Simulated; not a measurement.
# SiBr6: what a guessed cell relaxes into, part 4 of 4

The task: take a trial cell of SiBr6 to zero force and stress.

DFT PBE, scalar-relativistic, plane waves, PAW.

## (5) Changing settings: xc_grid 3

input.yaml reads:

```yaml
crystal:
  lattice:
    - [7.6940108272, 0.0, 0.0]
    - [0.0, 7.6940108272, 0.0]
    - [0.0, 0.0, 7.6940108272]
  atoms:
    - { symbol: Si, position: [0.5, 0.5, 0.5] }
    - { symbol: Br, position: [0.3456446859, 0.0, 0.0] }
    - { symbol: Br, position: [0.6543553141, 0.0, 0.0] }
    - { symbol: Br, position: [0.0, 0.3456446859, 0.0] }
    - { symbol: Br, position: [0.0, 0.6543553141, 0.0] }
    - { symbol: Br, position: [0.0, 0.0, 0.3456446859] }
    - { symbol: Br, position: [0.0, 0.0, 0.6543553141] }
basis:
  ecutwfc: 420
  xc_grid: 3
kpoints:
  mp_grid: { grid: [6, 6, 6] }
hamiltonian:
  xc: pbe
scf:
  occupations: { method: gaussian, width: 0.1 }
output:
  forces: true
  eigenvalues: true
  stress: true
```

The run is started by

```
$ dft run input.yaml --threads 1 --pin off --max-ram 2048MiB --backend cpu --events-out ev --progress --plain --runs-dir out
```

Standard output, cut to the lines that bear on the results:

```text
Warning: RAYON_NUM_THREADS=1 ignored (pool sized by the plan → 1); use --threads N
[...]
Pseudopotentials: kind: paw
Pseudopotential: Si, paw, valence charge 4, recommended cutoff 420 eV (normal), Si.paw
Pseudopotential: Br, paw, valence charge 7, recommended cutoff 420 eV (normal), Br.paw
Functional definition: PBE
[...]
Crystal: 7 atoms, lattice volume = 455.469 Å³
[...]
  atom   4  Br    -0.00000000     0.00481346     0.00000000
  atom   5  Br     0.00000000    -0.00481346     0.00000000
  atom   6  Br     0.00000000     0.00000000     0.00481346
  atom   7  Br     0.00000000    -0.00000000    -0.00481346
[...]
--- Stress (GPa, compression-positive) ---
       -0.001394       0.000000       0.000000
        0.000000      -0.001394       0.000000
        0.000000       0.000000      -0.001394
  P = ⅓ Tr σ = -0.0014 GPa (-0.014 kbar)
--- Band table (eV; the first three rows and the last of 20) ---
[...]
```

Run time: 16 s. Hardware: 1 thread of Intel Xeon 6975P-C (Granite Rapids), shared host; peak memory 0.76 GiB.

```csv
run,ending,energy change,pressure (GPa),gap (eV),force (eV/Å),cycles,time
step 4,converged,0,0.0,0.00,0.00,-,56 s
variant,converged,0.0 meV/atom,0.0,0.00,0.00,12,16 s
```

Changing the numerical grids leaves the energy as it was (0.0 meV/atom).

## (6) Outcome

The summary covers parts 1 to 4. Changes of volume or cell count from the first structure of part 1.

| quantity | value |
| --- | --- |
| symmetry at the end (tolerance 0.05 Å) | space group Pm-3m (No. 221) |
| conventional cell | a = 7.694 Å, b = 7.694 Å, c = 7.694 Å, α = 90.00°, β = 90.00°, γ = 90.00° |
| volume | 65.07 Å³/atom |
| energy over the elements | +0.81 eV/atom |
| gap on the mesh | none (metal) |

The space group Pm-3m (No. 221) is kept, and the volume per atom grows by 115.3 % from the first guess. With a positive formation energy it can't be a ground state. No finished test with a distortion of lower symmetry is shown, so the end may be a saddle point. The final runs have no spin polarisation, so no magnetic state was tried and one may lie lower.
